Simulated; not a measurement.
# Manganese, beta-Sn type under RPBE: from relaxation to bulk modulus, part 3 of 3

The plan for manganese in the beta-Sn type structure: relax it, solve it on a dense k-mesh, then scale the cell to 7 volumes from 88 to 112 % of the relaxed one and try a fit of the equation of state. The start is antiferromagnetic (alternate layers). The k-meshes are 14×14×10 for the relaxation; 24×24×22 for the dense run; 17×17×15 for the volumes.

DFT, RPBE, plane waves (420 eV) with PAW, scalar-relativistic. Earlier steps stand in the parts before.

## 9. At 108 % of the relaxed volume

input.yaml

```yaml
crystal:
  lattice:
    - [-2.9753309274, 2.9757771671, 1.2665365578]
    - [2.9757771671, -2.9753309274, 1.2665365578]
    - [1.6675214203, 1.6675214203, -1.2657192689]
  atoms:
    - { symbol: Mn, position: [2.869e-07, 0.9999997131, 1.0], spin: 1.475 }
    - { symbol: Mn, position: [0.7499997131, 0.2500002869, 0.5], spin: -1.476 }
hamiltonian:
  xc: rpbe
  pseudopotentials:
    kind: paw
    paw:
      Mn: "pseudopotentials/Mn.paw"
basis:
  ecutwfc: 420
  fft_grid_basis: typed
kpoints:
  mp_grid: { grid: [17, 17, 15], shift: [0, 0, 0] }
magnetization:
  spin_polarized: true
scf:
  occupations: { method: fermi_dirac, width: 0.05 }
  lower_state_search: "off"
output:
  stress: true
  write_density: true
  write_potential: true
  elf: true
  volumetric_format: npy
```

Run with:

```
> dft run input.yaml --threads 2 --pin off --max-ram 5120MiB --backend cpu --events-out ev --progress --plain --runs-dir out
```

The program printed, shortened:

```text
Warning: RAYON_NUM_THREADS=2 ignored (pool sized by the plan → 2); use --threads N
[...]
Pseudopotentials: kind: paw
Pseudopotential: Mn, paw, valence charge 15, recommended cutoff 420 eV (normal), <dir>
Functional definition: RPBE
[...]
Crystal: 2 atoms, lattice volume = 25.141 Å³
Basis set: ecut = 420 eV, 505 PW (Γ)
Bands: 21, of which v1, the nominal top of the filled ones, is band 15 counted from 1 (14 counted from 0)
Symmetry: 2 space group operations
[...]
Free energy (F): -7806.544998 eV
[...]
E sigma→0 (E₀):  -7806.531394 eV
Entropy (-TS):   -0.027207 eV (-13.604 meV/atom)
Fermi energy:    17.312667 eV
[...]
--- Stress (GPa, compression-positive) ---
       -8.407719      -0.276574      -0.027814
       -0.276574      -8.407719      -0.027814
       -0.027804      -0.027804      -8.441917
  P = ⅓ Tr σ = -8.4191 GPa (-84.191 kbar)
--- Band table (eV; the first three rows and the last of 2304) ---
[... band rows left out ...]
[...]
```

It took 2.3 min on 2 threads of Intel Xeon Platinum 8488C (Sapphire Rapids), shared host; peak memory 1.3 GiB.

## 10. At 112 % of the relaxed volume

Changes to input.yaml since step 9:

```diff
@@ -2,5 +2,5 @@
   lattice:
-    - [-2.9753309274, 2.9757771671, 1.2665365578]
-    - [2.9757771671, -2.9753309274, 1.2665365578]
-    - [1.6675214203, 1.6675214203, -1.2657192689]
+    - [-3.0116190272, 3.0120707095, 1.2819836479]
+    - [3.0120707095, -3.0116190272, 1.2819836479]
+    - [1.6878590518, 1.6878590518, -1.2811563911]
   atoms:
@@ -26,5 +26 @@
   stress: true
-  write_density: true
-  write_potential: true
-  elf: true
-  volumetric_format: npy
```

Run with:

```
> dft run input.yaml --threads 2 --pin off --max-ram 5120MiB --backend cpu --events-out ev --progress --plain --runs-dir out
```

The program printed, shortened:

```text
Warning: RAYON_NUM_THREADS=2 ignored (pool sized by the plan → 2); use --threads N
[...]
[... 3 set-up lines as earlier in the session ...]
[...]
Crystal: 2 atoms, lattice volume = 26.072 Å³
Basis set: ecut = 420 eV, 513 PW (Γ)
Bands: 21, of which v1, the nominal top of the filled ones, is band 15 counted from 1 (14 counted from 0)
[... 1 set-up line as earlier in the session ...]
[...]
Spin contamination: 1.9483 ħ² per cell (⟨S²⟩ above its minimum at these occupations)
Per-site moments (μB) at R_I (Å): [(2.3024418577074606, 1.0411356253015231), (-2.303783230226026, 1.0411356253015231)]
Free energy (F): -7806.495867 eV
[...]
E sigma→0 (E₀):  -7806.480660 eV
Entropy (-TS):   -0.030413 eV (-15.207 meV/atom)
Fermi energy:    16.677333 eV
[...]
--- Stress (GPa, compression-positive) ---
       -8.198702       0.993831       0.024841
        0.993831      -8.198702       0.024841
        0.024809       0.024809      -5.743438
  P = ⅓ Tr σ = -7.3803 GPa (-73.803 kbar)
```

It took 2.6 min on 2 threads of Intel Xeon Platinum 8488C (Sapphire Rapids), shared host; peak memory 1.4 GiB.

## 11. The equation of state

The cell was scaled evenly, with its shape and the fractional positions fixed.

| V (Å³/atom) | E − lowest (meV/atom) | P from the stress (GPa) | largest moment (μB) |
| --- | --- | --- | --- |
| 10.242 | 88.5 | 23.82 | 0.00 |
| 10.708 | 37.3 | 13.55 | 0.83 |
| 11.174 | 8.7 | 6.21 | 1.23 |
| 11.639 | 0.0 | -0.27 | 1.47 |
| 12.105 | 8.3 | -5.23 | 1.69 |
| 12.570 | 28.9 | -8.42 | 1.92 |
| 13.036 | 54.2 | -7.38 | 2.30 |

No single fit is made: the magnetic state changes along the curve.

## 12. Summary of results

The summary covers parts 1 to 3.

| quantity | value |
| --- | --- |
| space group (spins left aside) | Fddd (No. 70) |
| conventional cell | a = 2.469 Å, b = 4.598 Å, c = 8.203 Å |
| volume | 11.639 Å³/atom |
| shortest distance | 2.430 Å |
| gap on the mesh | none (levels filled in part) |
| magnetic state | antiferromagnetic, up to 1.48 μB per atom |
| relative to alpha-Mn (A12), ferrimagnetic | +176 meV/atom |

**Reading.** The relaxation shrank the cell by 5.7 % in volume. What began as beta-Sn type has relaxed into Fddd. What follows belongs to that structure, not to the type named at the start. The mesh has less symmetry than the lattice, which may have let the distortion in. Against the reference form of manganese (alpha-Mn (A12), ferrimagnetic, computed apart with the same settings) it stands 176 meV/atom higher. It ends antiferromagnetic, with up to 1.48 μB per atom. Levels at the Fermi energy are filled in part, as in a metal.
